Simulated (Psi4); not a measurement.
# GeSiH5Cl (SMILES [SiH3][GeH2][Cl]) at M06-L/def2-SVP

Aim: the energy change on altering one bond length of GeSiH5Cl at M06-L/def2-SVP, from 2 runs. 

Program for the calculation: Psi4 1.11.

1 further run of the same task is left out (set aside as unsound or not needed). Runs told in other sessions of the task aren't counted.

## Step 1: The structure to begin with

GeSiH5Cl has 8 atoms, charge 0, and is taken as a singlet. As SMILES, `[SiH3][GeH2][Cl]`. The coordinates come from a PBE0-D4/def2-TZVP relaxation.

Bond lengths: Si1–Ge2 2.380 Å, Ge2–Cl3 2.169 Å, Si1–H4 1.487 Å, Si1–H5 1.484 Å, Si1–H6 1.484 Å, Ge2–H7 1.537 Å, Ge2–H8 1.537 Å. Some angles: Si1–Ge2–Cl3 106.5°, Si1–Ge2–H7 114.0°, Si1–Ge2–H8 114.0°, Cl3–Ge2–H7 106.1°, Cl3–Ge2–H8 106.1°, Ge2–Si1–H4 109.5°, Ge2–Si1–H5 108.9°, Ge2–Si1–H6 108.9°, H7–Ge2–H8 109.6°, H4–Si1–H5 109.7°.

## Step 2: Energy and forces at M06-L/def2-SVP

File calc.inp:

```
memory 2200 MB

molecule system {
  0 1
  Si    -0.863600     0.827300    -0.302500
  Ge     0.738300    -0.882000     0.118400
  Cl     1.963100    -0.183700     1.766200
  H     -1.744900     0.416200    -1.427300
  H     -0.149800     2.078700    -0.658900
  H     -1.678500     1.035600     0.920200
  H      1.703100    -1.135200    -1.051200
  H      0.124600    -2.213900     0.579200
  units angstrom
  symmetry c1
  no_reorient
  no_com
}

set basis def2-SVP
set reference rks
set puream true
set e_convergence 1e-09
set d_convergence 1e-08
set scf_type pk
set dft_radial_points 99
set dft_spherical_points 590

energy_value, wavefunction = gradient("m06-l", return_wfn=True)
oeprop(wavefunction, "MULLIKEN_CHARGES", "DIPOLE", "WIBERG_LOWDIN_INDICES", title="M06-L")
print_variables()
```

On the command line:

```bash
$ psi4 calc.inp calc.out -n 1
```

calc.out:

```text
Psi4 1.11 release

gradient() will perform analytic gradient computation.

   => Loading Basis Set <=

    Name: DEF2-SVP
    Role: ORBITAL
    Keyword: BASIS

         ---------------------------------------------------------
                                   SCF
                              RKS Reference
                        1 Threads,   2098 MiB Core
         ---------------------------------------------------------

  ==> Geometry <==

    Molecular point group: c1
    Full point group: C1

    Geometry (in Angstrom), charge = 0, multiplicity = 1:

       Center              X                  Y                   Z               Mass
    ------------   -----------------  -----------------  -----------------  -----------------
         SI          -0.863600000000     0.827300000000    -0.302500000000    27.976926534650
         GE           0.738300000000    -0.882000000000     0.118400000000    73.921177761000
         CL           1.963100000000    -0.183700000000     1.766200000000    34.968852682000
         H           -1.744900000000     0.416200000000    -1.427300000000     1.007825032230
         H           -0.149800000000     2.078700000000    -0.658900000000     1.007825032230
         H           -1.678500000000     1.035600000000     0.920200000000     1.007825032230
         H            1.703100000000    -1.135200000000    -1.051200000000     1.007825032230
         H            0.124600000000    -2.213900000000     0.579200000000     1.007825032230

  Running in c1 symmetry.

  Rotational constants: A =      0.21269  B =      0.04975  C =      0.04154 [cm^-1]
  Rotational constants: A =   6376.19051  B =   1491.41619  C =   1245.45963 [MHz]
  Nuclear repulsion =  338.365643184902012

  Charge       = 0
  Multiplicity = 1
  Electrons    = 68
  Nalpha       = 34
  Nbeta        = 34

  ==> Algorithm <==

  SCF Algorithm Type is PK.
  DIIS enabled.
  MOM disabled.
  Fractional occupation disabled.
  Guess Type is SAD.
  Energy threshold   = 1.00e-09
  Density threshold  = 1.00e-08
  Integral threshold = 1.00e-12

  ==> Primary Basis <==

  Basis Set: DEF2-SVP
    Blend: DEF2-SVP
    Number of shells: 43
    Number of basis functions: 93
    Number of Cartesian functions: 98
    Spherical Harmonics?: true
    Max angular momentum: 2

  ==> DFT Potential <==

   => LibXC <=

    Version 7.1.2

   => Composite Functional: M06-L <=

    M06-L Meta-GGA XC Functional

    Deriv               =              1
    GGA                 =           TRUE
    Meta                =           TRUE

    Exchange Hybrid     =          FALSE
    MP2 Hybrid          =          FALSE

   => Exchange Functionals <=

    1.0000   XC_MGGA_X_M06_L

   => Correlation Functionals <=

    1.0000   XC_MGGA_C_M06_L

   => LibXC Density Thresholds  <==

    XC_MGGA_C_M06_L:  1.00E-12
    XC_MGGA_X_M06_L:  1.00E-15

   => Molecular Quadrature <=

    Radial Scheme          =       TREUTLER
    Pruning Scheme         =           NONE
    Nuclear Scheme         =       TREUTLER

    Blocking Scheme        =         OCTREE
    BS radius alpha        =              1
    Pruning alpha          =              1
    Radial Points          =             99
    Spherical Points       =            590
    Total Points           =         440796
    Total Blocks           =           3151
    Max Points             =            256
    Max Functions          =             91
    Weights Tolerance      =       1.00E-15

  ==> Integral Setup <==

  Using in-core PK algorithm.
   Calculation information:
      Number of atoms:                   8
      Number of AO shells:              43
      Number of primitives:             91
      Number of atomic orbitals:        98
      Number of basis functions:        93

      Integral cutoff                 1.00e-12
      Number of threads:                 1

  Performing in-core PK
  Using 19110012 doubles for integral storage.
  We computed 378655 shell quartets total.
  Whereas there are 447931 unique shell quartets.

  ==> DiskJK: Disk-Based J/K Matrices <==

    J tasked:                  Yes
    K tasked:                   No
    wK tasked:                  No
    Memory [MiB]:              570
    Schwarz Cutoff:          1E-12

  Cached 33.4% of DFT collocation blocks in 0.681 [GiB].

  Minimum eigenvalue in the overlap matrix is 5.1052240861E-03.
  Reciprocal condition number of the overlap matrix is 1.1648481272E-03.
    Using symmetric orthogonalization.

  ==> Pre-Iterations <==

  SCF Guess: Superposition of Atomic Densities via on-the-fly atomic UHF (no occupation information).

   -------------------------
    Irrep   Nso     Nmo
   -------------------------
     A         93      93
   -------------------------
    Total      93      93
   -------------------------

  ==> Iterations <==

                        Total Energy        Delta E     RMS |[F,P]|

   @RKS iter SAD: -2825.81652996020694   -2.82582e+03   0.00000e+00
   @RKS iter   1: -2827.66532906983139   -1.84880e+00   2.66216e-02 DIIS/ADIIS
   @RKS iter   2: -2819.52982488821317    8.13550e+00   8.19847e-02 DIIS/ADIIS
   @RKS iter   3: -2828.83231772991758   -9.30249e+00   1.41622e-02 DIIS/ADIIS
   @RKS iter   4: -2829.17989992838557   -3.47582e-01   1.03859e-03 DIIS/ADIIS
   @RKS iter   5: -2829.18267333119366   -2.77340e-03   8.20097e-04 DIIS/ADIIS
   @RKS iter   6: -2829.18611274432351   -3.43941e-03   9.41699e-05 DIIS
   @RKS iter   7: -2829.18616848399597   -5.57397e-05   2.78330e-05 DIIS
   @RKS iter   8: -2829.18617310876425   -4.62477e-06   4.24819e-06 DIIS
   @RKS iter   9: -2829.18617321203737   -1.03273e-07   7.46999e-07 DIIS
   @RKS iter  10: -2829.18617321585725   -3.81988e-09   3.20786e-07 DIIS
   @RKS iter  11: -2829.18617321656757   -7.10315e-10   6.27099e-08 DIIS
   @RKS iter  12: -2829.18617321659485   -2.72848e-11   1.52166e-08 DIIS
   @RKS iter  13: -2829.18617321659713   -2.27374e-12   2.21606e-09 DIIS
  Energy and wave function converged.

  ==> Post-Iterations <==

   Electrons on quadrature grid:
      Ntotal   =   68.0000017372 ; deviation = 1.737e-06

    Orbital Energies [Eh]
    ---------------------

    Doubly Occupied:

       1A   -398.063269     2A   -101.119156     3A    -65.818935
       4A    -49.677327     5A    -44.112740     6A    -44.111101
       7A    -44.110999     8A     -9.388620     9A     -7.099429
      10A     -7.091809    11A     -7.091792    12A     -6.240652
      13A     -5.261545    14A     -4.368774    15A     -4.362792
      16A     -4.362463    17A     -3.572219    18A     -3.571479
      19A     -3.571327    20A     -1.156977    21A     -1.153978
      22A     -1.153893    23A     -1.150198    24A     -1.149327
      25A     -0.768222    26A     -0.548239    27A     -0.487472
      28A     -0.354979    29A     -0.354760    30A     -0.334586
      31A     -0.331251    32A     -0.313433    33A     -0.274593
      34A     -0.261635

    Virtual:

      35A     -0.033786    36A     -0.003618    37A      0.000613
      38A      0.047088    39A      0.053413    40A      0.056216
      41A      0.079098    42A      0.201437    43A      0.261318
      44A      0.280468    45A      0.282636    46A      0.295514
      47A      0.305635    48A      0.322416    49A      0.322470
      50A      0.324860    51A      0.436320    52A      0.475215
      53A      0.480922    54A      0.493224    55A      0.509371
      56A      0.550334    57A      0.559274    58A      0.563741
      59A      0.602564    60A      0.645315    61A      0.732308
      62A      0.747416    63A      0.787149    64A      0.797423
      65A      0.829646    66A      0.873522    67A      0.882394
      68A      0.937274    69A      0.963936    70A      1.002037
      71A      1.006132    72A      1.024609    73A      1.306631
      74A      1.384681    75A      1.480119    76A      1.526784
      77A      1.536361    78A      1.647987    79A      1.673340
      80A      1.677547    81A      1.759133    82A      1.763687
      83A      1.773534    84A      1.930605    85A      1.956433
      86A      2.039001    87A      2.264979    88A      2.272182
      89A      2.464079    90A      2.487546    91A      2.600317
      92A      2.634149    93A      2.715073

    Final Occupation by Irrep:
              A
    DOCC [    34 ]
    NA   [    34 ]
    NB   [    34 ]

  @RKS Final Energy: -2829.18617321659713

   => Energetics <=

    Nuclear Repulsion Energy =            338.3656431849020123
    One-Electron Energy =               -4609.1092038929482442
    Two-Electron Energy =                1571.6722903373081408
    DFT Exchange-Correlation Energy =    -130.1149028458593193
    Empirical Dispersion Energy =           0.0000000000000000
    VV10 Nonlocal Energy =                  0.0000000000000000
    Total Energy =                      -2829.1861732165971262

Computation Completed

Properties will be evaluated at   0.000000,   0.000000,   0.000000 [a0]

Properties computed using the SCF density matrix

 Multipole Moments:

 ------------------------------------------------------------------------------------
     Multipole            Electronic (a.u.)      Nuclear  (a.u.)        Total (a.u.)
 ------------------------------------------------------------------------------------

 L = 1.  Multiply by 2.5417464519 to convert [e a0] to [Debye]
 Dipole X            :        -82.1116473           81.5651149           -0.5465323
 Dipole Y            :         36.8465705          -37.0070736           -0.1605032
 Dipole Z            :        -53.4363246           52.8012156           -0.6351090
 Magnitude           :                                                    0.8531250

 ------------------------------------------------------------------------------------

	total time  =         55 seconds =       0.92 minutes

         ------------------------------------------------------------
                                   SCF GRAD
         ------------------------------------------------------------

  ==> Geometry <==

    Molecular point group: c1
    Full point group: C1

    Geometry (in Angstrom), charge = 0, multiplicity = 1:

       Center              X                  Y                   Z               Mass
    ------------   -----------------  -----------------  -----------------  -----------------
         SI          -0.863600000000     0.827300000000    -0.302500000000    27.976926534650
         GE           0.738300000000    -0.882000000000     0.118400000000    73.921177761000
         CL           1.963100000000    -0.183700000000     1.766200000000    34.968852682000
         H           -1.744900000000     0.416200000000    -1.427300000000     1.007825032230
         H           -0.149800000000     2.078700000000    -0.658900000000     1.007825032230
         H           -1.678500000000     1.035600000000     0.920200000000     1.007825032230
         H            1.703100000000    -1.135200000000    -1.051200000000     1.007825032230
         H            0.124600000000    -2.213900000000     0.579200000000     1.007825032230

  Nuclear repulsion =  338.365643184902012

  ==> Basis Set <==

  Basis Set: DEF2-SVP
    Blend: DEF2-SVP
    Number of shells: 43
    Number of basis functions: 93
    Number of Cartesian functions: 98
    Spherical Harmonics?: true
    Max angular momentum: 2

  ==> DirectJKGrad: Integral-Direct SCF Gradients <==

    Gradient:                    1
    J tasked:                  Yes
    K tasked:                   No
    wK tasked:                  No
    Integrals threads:           1
    Schwarz Cutoff:          1E-12

  ==> DFT Potential <==

   => LibXC <=

    Version 7.1.2

   => Composite Functional: M06-L <=

    M06-L Meta-GGA XC Functional

    Deriv               =              1
    GGA                 =           TRUE
    Meta                =           TRUE

    Exchange Hybrid     =          FALSE
    MP2 Hybrid          =          FALSE

   => Exchange Functionals <=

    1.0000   XC_MGGA_X_M06_L

   => Correlation Functionals <=

    1.0000   XC_MGGA_C_M06_L

   => LibXC Density Thresholds  <==

    XC_MGGA_C_M06_L:  1.00E-12
    XC_MGGA_X_M06_L:  1.00E-15

   => Molecular Quadrature <=

    Radial Scheme          =       TREUTLER
    Pruning Scheme         =           NONE
    Nuclear Scheme         =       TREUTLER

    Blocking Scheme        =         OCTREE
    BS radius alpha        =              1
    Pruning alpha          =              1
    Radial Points          =             99
    Spherical Points       =            590
    Total Points           =         440796
    Total Blocks           =           3151
    Max Points             =            256
    Max Functions          =             91
    Weights Tolerance      =       1.00E-15

  -Total Gradient:
     Atom            X                  Y                   Z
    ------   -----------------  -----------------  -----------------
       1       -0.000463773608     0.000668551467     0.000006303004
       2        0.001675078318     0.002720934265     0.003422147959
       3       -0.003247311704    -0.002267214146    -0.004644272708
       4        0.001256798093    -0.000074858655     0.001166009431
       5       -0.000450324640    -0.001509785962     0.000308273890
       6        0.000972991472    -0.000536199017    -0.001167755626
       7       -0.000358731256     0.000216835090     0.000797936394
       8        0.000461437841     0.000768429775    -0.000045324055

	total time  =         11 seconds =       0.18 minutes

Properties will be evaluated at   0.000000,   0.000000,   0.000000 [a0]

Properties computed using the M06-L density matrix

 Multipole Moments:

 ------------------------------------------------------------------------------------
     Multipole            Electronic (a.u.)      Nuclear  (a.u.)        Total (a.u.)
 ------------------------------------------------------------------------------------

 L = 1.  Multiply by 2.5417464519 to convert [e a0] to [Debye]
 Dipole X            :        -82.1116473           81.5651149           -0.5465323
 Dipole Y            :         36.8465705          -37.0070736           -0.1605032
 Dipole Z            :        -53.4363246           52.8012156           -0.6351090
 Magnitude           :                                                    0.8531250

 ------------------------------------------------------------------------------------
  Mulliken Charges: (a.u.)
   Center  Symbol    Alpha    Beta     Spin     Total
       1    SI     6.92806  6.92806  0.00000  0.14388
       2    GE    15.73630 15.73630  0.00000  0.52739
       3    CL     8.67253  8.67253  0.00000 -0.34506
       4     H     0.52895  0.52895  0.00000 -0.05790
       5     H     0.52200  0.52200  0.00000 -0.04400
       6     H     0.52199  0.52199  0.00000 -0.04399
       7     H     0.54509  0.54509  0.00000 -0.09018
       8     H     0.54508  0.54508  0.00000 -0.09015

   Total alpha = 34.00000, Total beta = 34.00000, Total charge =  0.00000

  Wiberg Bond Indices using Orthogonal Lowdin Orbitals:

  Irrep: 1 Size: 8 x 8

                 1                   2                   3                   4                   5

    1     0.00000000000000     1.03928069779783     0.04497408992955     0.97452794324579     0.97893432269209
    2     1.03928069779783     0.00000000000000     1.31737177587721     0.02514111715723     0.02517711920983
    3     0.04497408992955     1.31737177587721     0.00000000000000     0.01111088008999     0.00093476050090
    4     0.97452794324579     0.02514111715723     0.01111088008999     0.00000000000000     0.01225457623985
    5     0.97893432269209     0.02517711920983     0.00093476050090     0.01225457623985     0.00000000000000
    6     0.97895072934253     0.02516248680115     0.00093469028132     0.01225578556337     0.01230901683262
    7     0.02300390832754     0.97630690104326     0.02530040669390     0.00034395103025     0.00031046573934
    8     0.02300023675687     0.97630930066070     0.02530176792688     0.00034369624488     0.00645581274441

                 6                   7                   8

    1     0.97895072934253     0.02300390832754     0.02300023675687
    2     0.02516248680115     0.97630690104326     0.97630930066070
    3     0.00093469028132     0.02530040669390     0.02530176792688
    4     0.01225578556337     0.00034395103025     0.00034369624488
    5     0.01230901683262     0.00031046573934     0.00645581274441
    6     0.00000000000000     0.00645555429300     0.00030950020122
    7     0.00645555429300     0.00000000000000     0.01400434698014
    8     0.00030950020122     0.01400434698014     0.00000000000000

  Atomic Valences:

 #  #
 Irrep: 1
      1:    4.062671928092203
      2:    4.384749398547205
      3:    1.425928371299761
      4:    1.035977949571357
      5:    1.036376073959043
      6:    1.036377763315206
      7:    1.045725534107428
      8:    1.045724661515113

  Variable Map:
  ----------------------------------------------------------------------------
  "CURRENT ENERGY"              =>   -2829.186173216597
  "CURRENT REFERENCE ENERGY"    =>   -2829.186173216597
  "DD SOLVATION ENERGY"         =>       0.000000000000
  "DFT FUNCTIONAL TOTAL ENERGY" =>   -2829.186173216597
  "DFT TOTAL ENERGY"            =>   -2829.186173216597
  "DFT VV10 ENERGY"             =>       0.000000000000
  "DFT XC ENERGY"               =>    -130.114902845859
  "GRID ELECTRONS ALPHA"        =>      34.000000868590
  "GRID ELECTRONS BETA"         =>      34.000000868590
  "GRID ELECTRONS TOTAL"        =>      68.000001737179
  "NUCLEAR REPULSION ENERGY"    =>     338.365643184902
  "ONE-ELECTRON ENERGY"         =>   -4609.109203892948
  "PCM POLARIZATION ENERGY"     =>       0.000000000000
  "PE ENERGY"                   =>       0.000000000000
  "SCF ITERATION ENERGY"        =>   -2829.186173216597
  "SCF ITERATIONS"              =>      13.000000000000
  "SCF TOTAL ENERGY"            =>   -2829.186173216597
  "TWO-ELECTRON ENERGY"         =>    1571.672290337308
  "XC GRID RADIAL POINTS"       =>      99.000000000000
  "XC GRID SPHERICAL POINTS"    =>     590.000000000000
  "XC GRID TOTAL POINTS"        =>  440796.000000000000

  Array Variable Map:
  ----------------------------------------------------------------------------
  "CURRENT DIPOLE"              =>      -0.546532340621 ... -0.635108970956 1 by 3
  "CURRENT GRADIENT"            =>      -0.000463773608 ... -0.000045324055 8 by 3
  "DFT TOTAL GRADIENT"          =>      -0.000463773608 ... -0.000045324055 8 by 3
  "M06-L DIPOLE"                =>      -0.546532340621 ... -0.635108970956 1 by 3
  "SCF DIPOLE"                  =>      -0.546532340621 ... -0.635108970956 1 by 3
  "SCF TOTAL ENERGIES"          =>   -2825.816529960207 ... -2829.186173216597 1 by 14
  "SCF TOTAL GRADIENT"          =>      -0.000463773608 ... -0.000045324055 8 by 3

    Psi4 run time: 0:01:05.69
```

Run time: 68 s. Hardware: 1 thread of AMD EPYC 7R43 (Zen 3), shared host; peak memory 1.1 GiB.

(Continued in part 2 of 2.)
